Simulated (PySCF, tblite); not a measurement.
# C5H10N2SeSi: geometry, infrared bands and NMR shifts

Aim: predict the infrared bands and NMR shifts of C5H10N2SeSi (`CC(C)c1n[se]nc1[SiH3]`).

Computed with tblite 0.8.0 and PySCF 2.14.0, with density-fitted response routines of our own, on a single molecule in the gas phase. Atoms are numbered from 0 throughout.

**1. Starting geometry**

19 atoms, charge 0, multiplicity 1; geometry from: force field or distance geometry start.

Bonds of the start (Å): C0–C1 1.48, C1–C2 1.51, C1–C3 1.52, C3–N4 1.33, N4–Se5 1.88, Se5–N6 1.85, N6–C7 1.30, C7–Si8 1.89, C7–C3 1.36, C0–H9 1.14, C0–H10 1.11, C0–H11 1.11, C1–H12 1.11, C2–H13 1.11, C2–H14 1.11, C2–H15 1.11, Si8–H16 1.46, Si8–H17 1.45, Si8–H18 1.46.

**2. Relaxing the molecule with GFN2-xTB**

Job settings and geometry (Å):

```
{"job": {"kind": "relax", "xc": "GFN2-xTB", "basis": "xTB"}, "charge": 0, "multiplicity": 1}
C     -1.373000    -0.426700    -1.127400
C     -0.756200    -0.256600     0.205600
C     -1.832300     0.015200     1.230600
C      0.287400     0.845500     0.247000
N     -0.059700     2.091200     0.566400
Se     1.441000     3.223400     0.527600
N      2.399700     1.706800     0.070200
C      1.611700     0.670800     0.007000
Si     2.289100    -1.037800    -0.442100
H     -2.509100    -0.387200    -1.029200
H     -1.143500     0.364200    -1.867800
H     -1.132200    -1.449900    -1.496800
H     -0.253500    -1.189800     0.540100
H     -2.497500    -0.877700     1.244400
H     -1.387000     0.163000     2.236500
H     -2.378400     0.913300     0.870000
H      1.305100    -1.605700    -1.358000
H      2.424700    -1.884800     0.721800
H      3.553600    -0.868000    -1.153400
```

Started as:

```sh
> OMP_NUM_THREADS=1 python probes_run.py task.json out
```

One launch serves the whole session: the jobs run in the order shown.

The log of the run:

```text
step      E/eV     max force
  0    -721.86652    3.496
  1    -722.24291    1.786
  2    -722.33643    0.837
  3    -722.37994    0.410
  4    -722.39642    0.382
  5    -722.42472    0.414
  6    -722.43805    0.399
  7    -722.45000    0.216
  8    -722.45603    0.193
  9    -722.46123    0.212
 10    -722.46639    0.235
 11    -722.47300    0.243
 12    -722.48012    0.207
 13    -722.48620    0.191
 14    -722.49008    0.127
 15    -722.49255    0.103
 16    -722.49472    0.100
 17    -722.49702    0.127
 18    -722.49917    0.115
 19    -722.50100    0.099
 20    -722.50274    0.104
 21    -722.50476    0.124
 22    -722.50703    0.111
 23    -722.50912    0.103
 24    -722.51068    0.093
 25    -722.51183    0.090
 26    -722.51296    0.097
 27    -722.51428    0.095
 28    -722.51556    0.084
 29    -722.51645    0.066
 30    -722.51697    0.055
 31    -722.51730    0.046
 32    -722.51762    0.047
 33    -722.51800    0.050
 34    -722.51844    0.056
 35    -722.51890    0.057
 36    -722.51934    0.057
 37    -722.51977    0.054
 38    -722.52026    0.049
 39    -722.52085    0.064
 40    -722.52158    0.083
 41    -722.52250    0.084
 42    -722.52370    0.096
 43    -722.52517    0.103
 44    -722.52677    0.121
 45    -722.52856    0.131
 46    -722.53080    0.137
 47    -722.53397    0.149
 48    -722.53741    0.249
 49    -722.53961    0.235
 50    -722.54717    0.199
 51    -722.55345    0.149
 52    -722.55804    0.337
 53    -722.56595    0.196
 54    -722.57839    0.201
 55    -722.58544    0.162
 56    -722.58594    0.369
 57    -722.59271    0.143
 58    -722.59752    0.132
 59    -722.60815    0.139
 60    -722.61102    0.168
 61    -722.61323    0.123
 62    -722.61478    0.080
 63    -722.61578    0.076
 64    -722.61688    0.067
 65    -722.61838    0.070
 66    -722.61933    0.068
 67    -722.62030    0.071
 68    -722.62128    0.076
 69    -722.62213    0.065
 70    -722.62287    0.059
 71    -722.62345    0.052
 72    -722.62388    0.050
 73    -722.62422    0.048
 74    -722.62463    0.048
 75    -722.62520    0.052
 76    -722.62589    0.067
 77    -722.62645    0.040
 78    -722.62693    0.068
 79    -722.62730    0.043
 80    -722.62776    0.039
 81    -722.62798    0.037
 82    -722.62846    0.029
 83    -722.62874    0.028
 84    -722.62901    0.034
 85    -722.62917    0.035
 86    -722.62929    0.034
 87    -722.62940    0.030
 88    -722.62952    0.026
 89    -722.62967    0.032
 90    -722.62985    0.034
 91    -722.63001    0.026
 92    -722.63012    0.018
 93    -722.63021    0.021
 94    -722.63030    0.024
 95    -722.63042    0.026
 96    -722.63053    0.024
 97    -722.63060    0.016
 98    -722.63064    0.013
 99    -722.63068    0.014
100    -722.63071    0.016
101    -722.63075    0.012
102    -722.63078    0.011
103    -722.63080    0.012
104    -722.63084    0.015
105    -722.63088    0.021
106    -722.63093    0.018
107    -722.63097    0.015
108    -722.63101    0.014
109    -722.63106    0.020
110    -722.63115    0.029
111    -722.63129    0.036
112    -722.63146    0.030
113    -722.63157    0.019
114    -722.63163    0.017
115    -722.63169    0.017
116    -722.63176    0.022
117    -722.63185    0.028
118    -722.63192    0.027
119    -722.63198    0.019
120    -722.63204    0.020
121    -722.63211    0.024
122    -722.63220    0.024
123    -722.63231    0.029
124    -722.63242    0.025
125    -722.63253    0.022
126    -722.63264    0.028
127    -722.63273    0.023
128    -722.63279    0.019
129    -722.63283    0.017
130    -722.63288    0.016
131    -722.63294    0.018
132    -722.63299    0.014
133    -722.63303    0.014
134    -722.63306    0.013
135    -722.63309    0.010
```

Relaxation path: (not every step is listed)

```csv
step,energy from step 0 (eV),largest force (eV/Å)
0,0.0000,3.4962
1,-0.3764,1.7863
2,-0.4699,0.8374
3,-0.5134,0.4101
4,-0.5299,0.3818
5,-0.5582,0.4145
6,-0.5715,0.3985
7,-0.5835,0.2162
8,-0.5895,0.1925
20,-0.6362,0.1041
32,-0.6511,0.0469
44,-0.6603,0.1213
56,-0.7194,0.3689
68,-0.7548,0.0758
80,-0.7612,0.0394
92,-0.7636,0.0177
104,-0.7643,0.0150
116,-0.7652,0.0224
128,-0.7663,0.0191
130,-0.7664,0.0158
131,-0.7664,0.0184
132,-0.7665,0.0136
133,-0.7665,0.0139
134,-0.7665,0.0130
135,-0.7666,0.0102
```

Distances of close pairs at the start and the end, largest changes first:

| bond | before (Å) | after (Å) | change (Å) |
| --- | --- | --- | --- |
| N4–Se5 | 1.880 | 1.765 | -0.116 |
| Se5–N6 | 1.852 | 1.773 | -0.079 |
| C3–C7 | 1.357 | 1.430 | +0.073 |
| C0–H9 | 1.141 | 1.087 | -0.054 |
| C0–C1 | 1.479 | 1.532 | +0.053 |
| C0–H11 | 1.114 | 1.088 | -0.026 |
| C2–H13 | 1.114 | 1.088 | -0.026 |
| C2–H15 | 1.111 | 1.087 | -0.025 |

The final coordinates are the input of the step that follows.

**3. Harmonic vibrations with GFN2-xTB**

Job settings and geometry (Å):

```
{"job": {"kind": "ir", "xc": "GFN2-xTB", "basis": "xTB"}, "charge": 0, "multiplicity": 1}
C     -1.505249    -0.317845    -1.134549
C     -0.823943    -0.243545     0.235596
C     -1.845742     0.055432     1.330474
C      0.241546     0.807838     0.189986
N     -0.051794     2.070400     0.371357
Se     1.403260     3.056143     0.213534
N      2.377855     1.611819    -0.112931
C      1.619375     0.544931    -0.086922
Si     2.422152    -1.128616    -0.404970
H     -2.263945    -1.096856    -1.132635
H     -1.980296     0.633440    -1.362913
H     -0.779076    -0.541629    -1.913241
H     -0.340580    -1.206110     0.440705
H     -2.602522    -0.725243     1.362134
H     -1.357906     0.109631     2.301133
H     -2.328309     1.009453     1.135984
H      1.732693    -1.753741    -1.538103
H      2.238274    -1.953825     0.793050
H      3.834404    -0.922426    -0.695150
```

The log of the run:

```text
mode    cm-1     km/mol
  1      34.9      0.04
  2      88.7      0.11
  3     113.1      0.15
  4     128.6      0.65
  5     145.4      0.66
  6     184.2      0.50
  7     203.5      0.02
  8     236.8      0.39
  9     300.1      1.21
 10     333.9      5.68
 11     369.6      5.46
 12     449.1     36.39
 13     469.4      5.67
 14     481.8     10.98
 15     545.3     71.85
 16     557.1     34.60
 17     616.8      7.84
 18     697.6     16.61
 19     730.0     25.14
 20     761.2    222.89
 21     773.6    140.48
 22     775.6    173.82
 23     786.1    358.12
 24     932.1      2.12
 25     946.4      2.87
 26     986.5      0.74
 27    1053.9     40.52
 28    1114.0      2.71
 29    1135.4      1.70
 30    1176.7      6.43
 31    1248.1     35.85
 32    1297.1      2.77
 33    1344.0     19.86
 34    1395.5     24.55
 35    1401.6     30.63
 36    1413.0     19.68
 37    1481.8     47.15
 38    1486.1      2.74
 39    1491.7      1.09
 40    1496.0      3.10
 41    1505.5      8.76
 42    2240.2    365.77
 43    2242.9    166.90
 44    2331.6    236.81
 45    2919.5     41.60
 46    3029.1     12.13
 47    3033.0     41.00
 48    3035.9     63.14
 49    3037.0     15.41
 50    3041.7     24.49
 51    3053.6     18.39
```

Which atoms move in the most intense modes:

| cm⁻¹ | km/mol | atoms |
| --- | --- | --- |
| 545 | 71.8 | H18 48 % |
| 761 | 222.9 | N4 52 %, N6 17 % |
| 774 | 140.5 | H18 53 %, H16 32 %, H17 11 % |
| 776 | 173.8 | H17 48 %, H16 28 %, H18 12 % |
| 786 | 358.1 | H16 32 %, H17 31 %, H18 15 % |
| 2240 | 365.8 | H17 48 %, H16 48 % |
| 2243 | 166.9 | H16 49 %, H17 49 % |
| 2332 | 236.8 | H18 97 % |

**4. Shielding tensors: PBE0/pcSseg-1**

Settings changed since step 3:

```diff
@@ -1,2 +1,2 @@
-{"job": {"kind": "ir", "xc": "GFN2-xTB", "basis": "xTB"}, "charge": 0, "multiplicity": 1}
+{"job": {"kind": "nmr", "xc": "PBE0", "basis": "pcSseg-1"}, "charge": 0, "multiplicity": 1}
 C     -1.505249    -0.317845    -1.134549
```

Level: GIAO PBE0/pcSseg-1 NMR shielding, non-relativistic, gas phase.

The log of the run:

```text
coarse grid: 74608 points
cycle   1  E = -2995.9322523374  dE =  2.514e-01  |g| = 8.410e-01  |ddm| = 4.337e+00
cycle   2  E = -2995.8775124160  dE =  5.474e-02  |g| = 8.560e-01  |ddm| = 1.254e+00
cycle   3  E = -2995.9887269375  dE = -1.112e-01  |g| = 2.292e-01  |ddm| = 9.526e-01
cycle   4  E = -2996.0004261116  dE = -1.170e-02  |g| = 8.852e-02  |ddm| = 3.421e-01
cycle   5  E = -2996.0024705291  dE = -2.044e-03  |g| = 2.509e-02  |ddm| = 1.053e-01
cycle   6  E = -2996.0025908351  dE = -1.203e-04  |g| = 7.760e-03  |ddm| = 2.455e-02
cycle   7  E = -2996.0026045861  dE = -1.375e-05  |g| = 2.017e-03  |ddm| = 9.273e-03
cycle   8  E = -2996.0026056143  dE = -1.028e-06  |g| = 4.273e-04  |ddm| = 2.618e-03
final grid: 156744 points
cycle   9  E = -2996.0026468376  dE = -8.117e-08  |g| = 6.904e-04  |ddm| = 3.771e-03
cycle  10  E = -2996.0026464301  dE =  4.075e-07  |g| = 1.505e-03  |ddm| = 1.781e-03
cycle  11  E = -2996.0026469405  dE = -5.105e-07  |g| = 1.804e-04  |ddm| = 1.291e-03
cycle  12  E = -2996.0026469482  dE = -7.662e-09  |g| = 2.349e-05  |ddm| = 1.912e-04
cycle  13  E = -2996.0026469483  dE = -9.823e-11  |g| = 1.565e-05  |ddm| = 4.071e-05
converged SCF energy = -2996.0026469483

GIAO shielding tensors (ppm)
atom      isotropic    diamagn.    paramagn.     s11        s22        s33       span
  0 C      160.026     247.513     -87.487    147.050    149.525    183.503     36.453
  1 C      150.189     243.502     -93.312    139.289    151.039    160.241     20.952
  2 C      163.625     245.794     -82.169    149.618    157.456    183.801     34.183
  3 C        6.595     254.663    -248.068    -59.128    -12.334     91.246    150.373
  4 N     -143.298     326.662    -469.960   -437.366   -186.964    194.438    631.803
  5 Se     297.213    2999.602   -2702.389   -292.479    458.790    725.327   1017.807
  6 N     -201.650     331.113    -532.762   -548.812   -233.383    177.245    726.057
  7 C       19.516     253.840    -234.324    -43.010    -12.426    113.985    156.995
  8 Si     429.272     880.093    -450.821    392.909    438.470    456.439     63.530
  9 H       30.321      30.319       0.002     26.464     27.194     37.306     10.842
 10 H       30.413      30.839      -0.426     26.280     29.585     35.374      9.094
 11 H       30.215      31.152      -0.937     25.191     29.684     35.770     10.579
 12 H       28.244      33.537      -5.293     23.438     26.969     34.325     10.887
 13 H       30.435      29.492       0.944     26.012     28.019     37.275     11.263
 14 H       30.280      29.908       0.372     26.424     27.721     36.694     10.269
 15 H       29.370      30.328      -0.958     24.572     28.802     34.735     10.163
 16 H       26.963      29.576      -2.613     22.911     27.062     30.918      8.007
 17 H       26.978      29.390      -2.412     23.192     26.303     31.439      8.247
 18 H       26.908      28.314      -1.406     22.479     25.988     32.257      9.778
```

It took 65 s on 1 thread of Arm Neoverse V1, shared host; peak memory 0.98 GiB.

Shifts follow as δ = σ(reference) − σ, with reference shieldings (ppm) from runs at the same level and on the same kind of geometry: ¹H TMS 31.72, ¹³C TMS 186.9, ²⁹Si TMS 349.2, ¹⁵N NH3 267.7, ⁷⁷Se Me2Se 1758. The references are single molecules in the gas phase, so shifts against H2O, NH3, PH3, H3PO4 or CFCl3 are not on the usual liquid scales and can be off by tens of ppm. Atoms listed in one row are averaged.

```csv
atoms,environment,σ (ppm),δ (ppm)
C3,substituted aromatic carbon next to a ring nitrogen,6.6,180.3
C7,substituted aromatic carbon next to a ring nitrogen,19.5,167.4
C1,sp3 CH on an aromatic ring,150.2,36.7
"C0, C2",methyl carbon,161.8,25.1
"H16, H17, H18",hydrogen on a silicon bonded to C,26.95,4.77
H12,hydrogen on an sp3 CH on an aromatic ring,28.24,3.47
"H9, H10, H11, H13, H14, H15",hydrogen on a methyl carbon,30.17,1.54
N6,pyridine-type nitrogen of an azole,-201.6,469.4
N4,pyridine-type nitrogen of an azole,-143.3,411.0
Se5,"selenium bonded to 2 N, in a 5-membered ring",297,1461
Si8,"silicon bonded to C, 3 H",429.3,-80.1
```

The run also stored atomic charges by several schemes (e):

```csv
atoms,Mulliken,IAO,Hirshfeld,ESP fit
"C0, C2",-0.19,-0.41,-0.12,-0.43
C1,-0.35,-0.10,-0.02,0.24
C3,0.14,0.10,0.05,0.31
N4,-0.55,-0.48,-0.20,-0.46
Se5,0.57,0.68,0.28,0.37
N6,-0.53,-0.45,-0.20,-0.44
C7,-0.07,-0.19,-0.06,0.07
Si8,0.53,0.61,0.32,0.37
```

Mayer bond orders: C0–C1 1.02, C1–C2 1.04, C1–C3 0.96, C3–N4 1.56, N4–Se5 1.19, Se5–N6 1.19, N6–C7 1.53, C7–Si8 0.85, C7–C3 1.11.

Ring of atoms C3, N4, Se5, N6, C7: NICS(0) -12.8, NICS(1) -12.4, NICS(1)zz -29.9 ppm (means of both faces).

**5. What came out**

```
                                                               quantity                         value
                              strongest single infrared mode (GFN2-xTB)         2240 cm⁻¹, 366 km/mol
                                           zero-point energy (GFN2-xTB)                 86.7 kcal/mol
¹³C shifts against TMS (PBE0/pcSseg-1, means over atoms taken as alike)  180.3, 167.4, 36.7, 25.1 ppm
 ¹H shifts against TMS (PBE0/pcSseg-1, means over atoms taken as alike)          4.77, 3.47, 1.54 ppm
                                 ¹⁵N shifts against NH3 (PBE0/pcSseg-1)              469.4, 411.0 ppm
                              ⁷⁷Se shifts against Me2Se (PBE0/pcSseg-1)                      1461 ppm
                                ²⁹Si shifts against TMS (PBE0/pcSseg-1)                     -80.1 ppm
```

In words: The optimisation took 135 steps and gained 0.767 eV; among the close pairs (by a distance rule), N4–Se5 changed most, from 1.880 to 1.765 Å. No mode is imaginary among the 51: a minimum at this level. GFN2-xTB is a fitted tight-binding method: band positions and strengths are rough. Its intensities can rank the bands wrongly. At PBE0/pcSseg-1: The largest span, 1018 ppm, is at Se5, where the paramagnetic term is -2702 ppm. NICS(1)zz of -30 ppm above the planar ring from C3 marks a diatropic (aromatic) ring current. Spin-orbit coupling is left out, which matters for shieldings and couplings at and beside the heavy atoms.
